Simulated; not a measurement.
# GdSi2 (MoSi2 type): the equilibrium volume, part 3 of 4

Aim: the volume at which the pressure of GdSi2 (MoSi2 type) vanishes. The start comes from a prototype table, not from a measured structure.

DFT PBE+U (U_eff = 6 eV on Gd 4f), scalar-relativistic, plane waves, PAW. Earlier steps stand in the parts before.

### 5 Volume 19.696 Å³/atom, shape and atoms relaxed

input.yaml

```yaml
crystal:
  lattice:
    - [-1.7061236554, 1.7061236554, 5.0749041628]
    - [1.7061236554, -1.7061236554, 5.0749041628]
    - [1.7061236554, 1.7061236554, -5.0749041628]
  atoms:
    - { symbol: Gd, position: [0.0, 0.0, 0.0], spin: 8.02 }
    - { symbol: Si, position: [0.2947078004, 0.2947078004, 0.0] }
    - { symbol: Si, position: [0.7052921996, 0.7052921996, 0.0] }
basis:
  ecutwfc: 420
  ecutrho_ratio: 4
kpoints:
  mp_grid: { grid: [12, 12, 12] }
hamiltonian:
  xc: pbe
  hubbard:
    sites:
      - { species: Gd, l: f, u_eff: 6.0, starting_ns: start.occupation_matrices }
    ns_hold: { iters: 6 }
scf:
  occupations: { method: gaussian, width: 0.05 }
  lower_state_search: "off"
output:
  forces: true
  stress: true
  eigenvalues: true
  populations: true
magnetization:
  spin_polarized: true
relax:
  f_tol: 0.01
  max_steps: 40
  cell: { stress_tol: 0.1, fix: [volume] }
```

start.occupation_matrices holds the open shells' occupation matrices from the neighbouring geometry.

The run is started by

```console
> dft run input.yaml --threads 2 --pin off --max-ram 2662MiB --backend cpu --events-out ev --progress --plain --runs-dir out
```

Output:

```text
Warning: RAYON_NUM_THREADS=2 ignored (pool sized by the plan → 2); use --threads N
basis.fft_grid_basis auto: the FFT boxes are laid along the combinations [[1, 0, 1], [0, 1, 1], [0, 0, 1]] of the cell's own vectors, 3.412, 3.412 and 5.619 Å long. The dense box has 24×24×40 points. Along the cell's own vectors, as sized, it would have 40×40×40, 2.78 times as many. Of the 16 symmetry operations that the crystal satisfies within crystal.symmetry.tolerance (time reversal apart; of a slab, those that keep its plane) the dense box along the cell's own vectors carries 16, and the one as laid loses 12 of those. basis.fft_grid_basis: typed keeps the cell's own vectors: state it where this run's energies or levels are differenced outside the engine with another run's, or held beside a run that keeps those vectors.
Gd: projections on atomic orbitals take those of the free atom [Kr 4d10] 4f7 5s2 5p6 5d1 6s2, of charge +0.00 (hamiltonian.pseudopotentials.projection_atoms); the dataset's partial waves leave at most 2.5e-4 of an orbital's norm unspanned inside its sphere
Si: projections on atomic orbitals take those of the free atom [Ne] 3s2 3p2, of charge +0.00 (hamiltonian.pseudopotentials.projection_atoms); the dataset's partial waves leave at most 6.1e-8 of an orbital's norm unspanned inside its sphere
hamiltonian.hubbard.sites[].starting_ns: atoms 0 take their starting occupation matrices from start.occupation_matrices, whose run converged (SHA-256 )
Engine: dft, aarch64-unknown-linux-gnu
Pseudopotentials: kind: paw
Pseudopotential: Gd, paw, valence charge 18, recommended cutoff 420 eV (normal), Gd.paw
Pseudopotential: Si, paw, valence charge 4, recommended cutoff 420 eV (normal), Si.paw
Functional definition: PBE
  parameter kappa = 0.804
  parameter beta = 0.06672455060314922
  exchange = pbe_x(kappa = kappa, mu = beta*pi^2/3)
  correlation = pbe_c(beta = beta)
Crystal: 3 atoms, lattice volume = 59.089 Å³
Basis set: ecut = 420 eV, 1177 PW (Γ), FFT grids on a1+a3, a2+a3, a3, exchange–correlation on 48×48×80 points (8 copies of the dense FFT grid, shifted against one another)
Bands: 22, of which v1, the nominal top of the filled ones, is band 13 counted from 1 (12 counted from 0)
Symmetry: 16 space group operations
Space group: I4/mmm (ITA 139), of the structure as read, at distance tolerance 3.9e-5 Å
Magnetic group: BNS 139.531 (UNI 1191), of the structure as read, at distance tolerance 3.9e-5 Å
k-points: 163 of 1728
Non-local potential: Gd, projectors of the file, l = 0: 3, l = 1: 2, l = 2: 2, l = 3: 3
Non-local potential: Si, projectors of the file, l = 0: 2, l = 1: 2, l = 2: 2
PAW form: soft (Blöchl's): semilocal exchange-correlation on the pseudo side does not see the compensation charge
PAW one-centre angular grid: Gd, 590 points (default); XC on 64 Gauss nodes
PAW one-centre angular grid: Si, 110 points (default); XC on 64 Gauss nodes
Initial density: superposition of atomic densities (chi_scale 0.1, normalization cell, long waves kept (reshape's long-wave potential 0.00 eV rms))
Starting moments: Σ|m| = 8.02 μB on 1 of 3 sites
Initial wavefunctions: pseudopotential atomic-orbital guess
Functional: x = pbe(κ = 0.804, μ = 0.2195149727645171), c = pbe(β = 0.06672455060314922)
SCF iter   1: F=—  HF=-10602.333895 eV  |F-HF|=—  |Δ(HF+E_count)|=         —  Δρ=2.01e-1 (↑1.48e-1 ↓2.01e-1)  dr2=1.65e0  dr2_m=1.64e1  M=7.854 μB ∫|m|=7.947 μB  β_m=1.00  ethr=3.10e-3  ⟨swp⟩=5.9  Hψ=36650  notcnv=0
preconditioner: auto → Kerker (q_TF=auto, 2.379 Å⁻¹)  [metal: Δε(μ)=0.006 eV  Ē_g=12.333 eV  σ=0.050 eV  W_gap=0.07  n_scr=10 (ndim 8)  ℏωp=23.7 eV  f_vac=0.000  D(μ)=1.47/eV (n_scr^D=10)]
spin=Collinear: Kerker preconditioning applied to the charge; magnetization (m = ρ↑ − ρ↓) channel mixes plain (no charge-response kernel on spin).
SCF iter   2: F=—  HF=-10599.434173 eV  |F-HF|=—  |Δ(HF+E_count)|=    2.90e0  Δρ=3.28e-2 (↑9.15e-3 ↓3.28e-2)  dr2=6.27e-1  dr2_m=1.32e-1  M=7.673 μB ∫|m|=7.806 μB  β_m=0.30  ethr=3.10e-3  ⟨swp⟩=2.5  Hψ=18144  notcnv=0  defer=443
SCF iter   3: F=—  HF=-10602.375184 eV  |F-HF|=—  |Δ(HF+E_count)|=    2.94e0  Δρ=1.68e-2 (↑1.34e-2 ↓1.68e-2)  dr2=4.24e-2  dr2_m=1.14e-1  M=7.689 μB ∫|m|=7.812 μB  β_m=1.00  ethr=2.41e-3  ⟨swp⟩=2.4  Hψ=14606  notcnv=0  defer=453
SCF iter   4: F=—  HF=-10603.291300 eV  |F-HF|=—  |Δ(HF+E_count)|=   9.16e-1  Δρ=1.92e-3 (↑1.79e-3 ↓1.92e-3)  dr2=7.44e-3  dr2_m=9.21e-5  M=7.657 μB ∫|m|=7.772 μB  β_m=0.30  ethr=1.63e-4  ⟨swp⟩=3.2  Hψ=17397  notcnv=0  defer=451
SCF iter   5: F=—  HF=-10604.031670 eV  |F-HF|=—  |Δ(HF+E_count)|=   7.40e-1  Δρ=2.16e-3 (↑2.11e-3 ↓2.16e-3)  dr2=3.46e-3  dr2_m=5.05e-4  M=7.658 μB ∫|m|=7.768 μB  β_m=1.00  ethr=2.86e-5  ⟨swp⟩=2.5  Hψ=14803  notcnv=0  defer=451
SCF iter   6: F=—  HF=-10604.373096 eV  |F-HF|=—  |Δ(HF+E_count)|=   3.41e-1  Δρ=1.02e-3 (↑4.86e-4 ↓1.02e-3)  dr2=5.19e-4  dr2_m=1.45e-4  M=7.655 μB ∫|m|=7.759 μB  β_m=0.30  ethr=1.33e-5  ⟨swp⟩=2.2  Hψ=12684  notcnv=0  defer=451
SCF iter   7: F=—  HF=-10604.538954 eV  |F-HF|=—  |Δ(HF+E_count)|=   1.66e-1  Δρ=8.76e-4 (↑6.84e-4 ↓8.76e-4)  dr2=1.26e-4  dr2_m=2.92e-4  M=7.653 μB ∫|m|=7.755 μB  β_m=0.30  ethr=2.00e-6  ⟨swp⟩=2.1  Hψ=14048  notcnv=0  defer=451
Mixer restart at iter 7: flushing history
SCF iter   8: F=—  HF=-10604.621329 eV  |F-HF|=—  |Δ(HF+E_count)|=         —  Δρ=1.16e-3 (↑1.16e-3 ↓5.87e-4)  dr2=1.60e-4  dr2_m=4.05e-4  M=7.651 μB ∫|m|=7.751 μB  β_m=0.30  ethr=4.86e-7  ⟨swp⟩=2.2  Hψ=12909  notcnv=0  defer=451
SCF iter   9: F=—  HF=-10604.662119 eV  |F-HF|=—  |Δ(HF+E_count)|=   4.08e-2  Δρ=8.87e-4 (↑8.87e-4 ↓6.37e-4)  dr2=3.25e-5  dr2_m=3.12e-4  M=7.650 μB ∫|m|=7.750 μB  β_m=0.30  ethr=4.86e-7  ⟨swp⟩=2.0  Hψ=12712  notcnv=0  defer=449
Mixer restart at iter 9: flushing history
spin-set hold released at iteration 9 (settled: charge residual and site-moment steps within their bounds): the magnetisation degrees of freedom join the quasi-Newton model from the next iteration; the mixer history was flushed
SCF iter  10: F=—  HF=-10604.682615 eV  |F-HF|=—  |Δ(HF+E_count)|=   2.05e-2  Δρ=7.57e-4 (↑7.57e-4 ↓5.88e-4)  dr2=1.72e-5  dr2_m=2.43e-4  M=7.650 μB ∫|m|=7.749 μB  β_m=0.65  ethr=1.25e-7  ⟨swp⟩=2.0  Hψ=12887  notcnv=0  defer=449
SCF iter  11: F=—  HF=-10604.703262 eV  |F-HF|=—  |Δ(HF+E_count)|=   2.06e-2  Δρ=3.85e-4 (↑3.85e-4 ↓1.22e-4)  dr2=4.31e-5  dr2_m=3.38e-5  M=7.649 μB ∫|m|=7.745 μB  β_m=0.70  ethr=6.63e-8  ⟨swp⟩=3.1  Hψ=16505  notcnv=0  defer=449
SCF iter  12: F=—  HF=-10604.703255 eV  |F-HF|=—  |Δ(HF+E_count)|=   7.07e-6  Δρ=6.85e-5 (↑5.52e-5 ↓6.85e-5)  dr2=2.79e-7  dr2_m=1.96e-6  M=7.649 μB ∫|m|=7.746 μB  β_m=0.72  ethr=6.63e-8  ⟨swp⟩=2.0  Hψ=12620  notcnv=0  defer=447
SCF iter  13: F=—  HF=-10604.703253 eV  |F-HF|=—  |Δ(HF+E_count)|=   1.54e-6  Δρ=4.88e-5 (↑4.88e-5 ↓1.56e-5)  dr2=9.85e-7  dr2_m=4.74e-7  M=7.649 μB ∫|m|=7.746 μB  β_m=0.72  ethr=3.85e-10  ⟨swp⟩=12.1  Hψ=41090  notcnv=0
SCF iter  14: F=—  HF=-10604.703253 eV  |F-HF|=—  |Δ(HF+E_count)|=   1.37e-7  Δρ=1.59e-5 (↑1.59e-5 ↓6.66e-6)  dr2=1.06e-7  dr2_m=5.86e-8  M=7.649 μB ∫|m|=7.746 μB  β_m=0.86  ethr=1.07e-9  ⟨swp⟩=2.0  Hψ=10923  notcnv=0
SCF iter  15: F=-10604.703253 eV  HF=-10604.703253 eV  |F-HF|=2.85e-9  |Δ(HF+E_count)|=   1.16e-8  Δρ=2.68e-6 (↑2.68e-6 ↓1.61e-6)  dr2=2.78e-9  dr2_m=2.17e-9  M=7.649 μB ∫|m|=7.746 μB  ethr=3.85e-10  ⟨swp⟩=5.5  Hψ=26827  notcnv=0
SCF 1 converged in 15 iterations: F = -10604.703253 eV  dr2 = 2.78e-9
relax step   1: F+E_penalty+E_count = -10604.70325324 eV  Δ(F+E_penalty+E_count) = +0.000e0 eV  max|allowed force component| = 2.628e-3 eV/Å  Δτ_max = 0.0000 Å  P = -0.773 GPa  Ω = 59.089 Å³  fix = [volume]  reactions: volume -0.773 GPa  (15 SCF iters, dr2 threshold 1.00e-7 eV, accepted)
[... 15 lines left out ...]
relax step   2: F+E_penalty+E_count = -10604.70331082 eV  Δ(F+E_penalty+E_count) = -5.758e-5 eV  max|allowed force component| = 5.268e-3 eV/Å  Δτ_max = 0.0005 Å  P = -0.806 GPa  Ω = 59.089 Å³  energy of the carried Pulay correction = -1.230e-6 eV  fix = [volume]  reactions: volume -0.806 GPa  (7 SCF iters, dr2 threshold 1.37e-7 eV, accepted)
[... 11 lines left out ...]
relax step   3: F+E_penalty+E_count = -10604.70334479 eV  Δ(F+E_penalty+E_count) = -3.397e-5 eV  max|allowed force component| = 8.870e-4 eV/Å  Δτ_max = 0.0004 Å  P = -0.793 GPa  Ω = 59.089 Å³  energy of the carried Pulay correction = -7.741e-7 eV  fix = [volume]  reactions: volume -0.793 GPa  (7 SCF iters, dr2 threshold 4.78e-8 eV, accepted)
[... 16 lines left out ...]
relax step   4: F+E_penalty+E_count = -10604.70334583 eV  Δ(F+E_penalty+E_count) = -1.035e-6 eV  max|allowed force component| = 8.884e-4 eV/Å  Δτ_max = 0.0000 Å  P = -0.792 GPa  Ω = 59.089 Å³  fix = [volume]  reactions: volume -0.792 GPa  stress off target by 1.86e-3 GPa on what of the cell is left free  SCF on the basis re-selected at this cell (its energy is not comparable with the rows above)  (9 SCF iters)
basis re-selected at this cell: Δ(F+E_penalty+E_count) = -1.035e-6 eV, ΔP = +0.000 GPa vs the last step (what re-selecting the basis moved, of the pressure what is left beyond the Pulay correction that the steps carried, after the strain that the cell walked since its last selection, with what the two solves' SCF thresholds leave and, on support functions, any second-order correction that the steps lacked; it is no measure of the basis error at this ecutwfc). This SCF's stress stands 1.86e-3 GPa from its target on what of the cell is left free (relax.cell.stress_tol is 1.00e-1 GPa) and its largest allowed force component is 8.88e-4 eV/Å (relax.f_tol is 1.00e-2 eV/Å): within both
SCF converged after 9 iterations
Magnetization: 7.6512 μB (16.8256 up, 9.1744 down)
Absolute magnetization: 7.7476 μB (∫|ρ↑−ρ↓|, with the PAW one-centre terms)
Spin contamination: 0.0358 ħ² per cell (⟨S²⟩ above its minimum at these occupations)
Per-site moments (μB) at R_I (Å): [(7.286970637910321, 1.235693624001562), (-0.013119167047498336, 1.0629463159556682), (-0.013119167047498482, 1.0629463159556682)]
Free energy (F): -10604.703346 eV
Harris-Foulkes:  -10604.703346 eV  (|F-HF|=2.18e-11)
Internal energy: -10604.701475 eV  (E = F + TS)
E sigma→0 (E₀):  -10604.702410 eV
Entropy (-TS):   -0.001871 eV (-0.624 meV/atom)
Fermi energy:    11.950251 eV
--- Per-component energies (eV) ---
  E_band       = -8.754539
  E_kinetic    = 487.973622
  E_local      = -2378.439047  (includes V_loc(G=0)·N_el)
  E_nonlocal   = 334.863763
  E_hartree    = 1011.443666
  E_xc         = -346.709224
  E_vxc        = -350.482274  (∫ρ·V_xc dr)
  E_hubbard    = 0.077967  (on-site DFT+U / exact-exchange correction)
  E_vhub       = -20.888383  (the Hubbard potential's part of the band-sum identity)
  E_paw        = -7471.663369  (= ΣΔE_a)
  E_vpaw       = -104.669631  (= ΣTr[D̂ρ^β])
  E_aug_tail   = 0.000013  (compensation charges beyond the density's cutoff)
  E_ewald      = -2242.248867
  E_smearing   = -0.001871  (= −TS)
  E_closure    = 0.000000  (closes the sum)
  Σ components = -10604.703346   (vs F -10604.703346, Δ=0.00e0)
--- Specified on-site occupations, and those of the state reported ---
  electrons in the specified blocks: 7.0146 specified, 7.0148 found
  site 0 (l=f) ↓: largest change of an orbital's occupation 0.0001; electrons 0.0201 specified, 0.0204 found; spectral distance 0.0001
  site 0 (l=f) ↑: largest change of an orbital's occupation 0.0000; electrons 6.9946 specified, 6.9943 found; spectral distance 0.0001
--- Forces (eV/Å), atoms counted from 1 ---
  atom   1  Gd     0.00000000     0.00000000     0.00000000
  atom   2  Si     0.00000000    -0.00000000    -0.00088841
  atom   3  Si    -0.00000000    -0.00000000     0.00088841
  max |Σ_I F_I| component: 6.25e-17 eV/Å
--- Stress (GPa, compression-positive) ---
       -0.793016      -0.000000       0.000000
       -0.000000      -0.793016       0.000000
       -0.000000       0.000000      -0.790223
  P = ⅓ Tr σ = -0.7921 GPa (-7.921 kbar)
--- Band table (eV; the first three rows and the last of 326) ---
  k-point 0 ↑: bands = ["-33.3778", "-10.7850", "-10.5272", "-10.5272", "0.1978", "3.8826", "3.9059", "3.9059", "3.9107", "3.9847", "3.9991", "3.9991", "7.6659", "8.2307", "10.7143", "10.7143", "10.9531", "13.4682", "14.9637", "15.9594", "16.7004", "17.0161"]
  k-point 1 ↑: bands = ["-33.3721", "-10.7737", "-10.5726", "-10.5661", "0.3807", "3.8893", "3.9035", "3.9068", "3.9152", "3.9806", "3.9935", "3.9938", "7.5550", "8.4876", "10.0772", "10.3136", "11.1240", "14.2086", "15.3751", "15.8734", "15.9235", "16.8729"]
  k-point 2 ↑: bands = ["-33.3565", "-10.7434", "-10.6897", "-10.6707", "0.9181", "3.8983", "3.9077", "3.9084", "3.9247", "3.9691", "3.9815", "3.9821", "7.2568", "8.9425", "9.1299", "9.7789", "11.5957", "13.5986", "15.5719", "15.5913", "16.2359", "17.2875"]
  k-point 162 ↓: bands = ["-30.1666", "-8.5347", "-8.0407", "-8.0407", "0.9545", "5.5655", "11.2017", "11.3237", "11.3237", "12.1214", "13.2195", "14.6028", "14.9536", "14.9536", "15.1049", "15.1952", "15.1952", "15.2630", "15.4542", "15.4542", "15.6845", "16.5477"]
Occupation matrices written to <dir>
--- Relaxed structure (3 steps of the walk, 3 accepted, 1 SCFs on fresh bases) ---
  F+E_penalty+E_count = -10604.70334583 eV   max|allowed force component| = 8.884e-4 eV/Å   (the final SCF, on the basis selected at the relaxed cell)
  cell:  # Å, volume = 59.0893 Å³
    - [-1.7049204846308672, 1.7049204846308672, 5.082069459843068]
    - [1.7049204846308672, -1.7049204846308672, 5.082069459843068]
    - [1.7049204846308672, 1.7049204846308672, -5.082069459843068]
  atoms:
    - { symbol: Gd, position: [7.121331015686348e-21, 7.121331015686333e-21, -4.380110079345633e-35] }
    - { symbol: Si, position: [0.2947245143283576, 0.2947245143283576, 2.044675675416263e-35] }
    - { symbol: Si, position: [0.7052754856716424, 0.7052754856716424, 4.9563164199040263e-36] }
--- Löwdin populations: 3 sites ---
  site symbol       q [e]    m [muB]
     0     Gd     17.7986     7.6783
     1     Si      4.0406    -0.0184
     2     Si      4.0406    -0.0184
  spilling = 0.004624 (of n_electrons = 26.000000)
```

Wall time 75 s (2 threads of Arm Neoverse V1, shared host); peak memory 0.76 GiB.

The steps of the relaxation:

| step | energy from step 1 (meV/atom) | largest force component (eV/Å) | pressure (GPa) | volume (Å³/atom) |
| --- | --- | --- | --- | --- |
| 1 | 0.0 | 0.003 | -0.77 | 19.696 |
| 2 | 0.0 | 0.005 | -0.81 | 19.696 |
| 3 | 0.0 | 0.001 | -0.79 | 19.696 |
| 4 | 0.0 | 0.001 | -0.79 | 19.696 |

Step 1 is the start. Step 4 repeats the geometry before it on a plane-wave basis chosen anew for the final cell, which leaves the energy as it was. The run keeps the 16 symmetry operations that it found, so it can't reach a distortion that breaks them.

In short: volume 19.696 Å³/atom, pressure -0.79 GPa, no gap, spin moments in the atoms' spheres Gd 7.29 μB.

(Continued in part 4 of 4.)
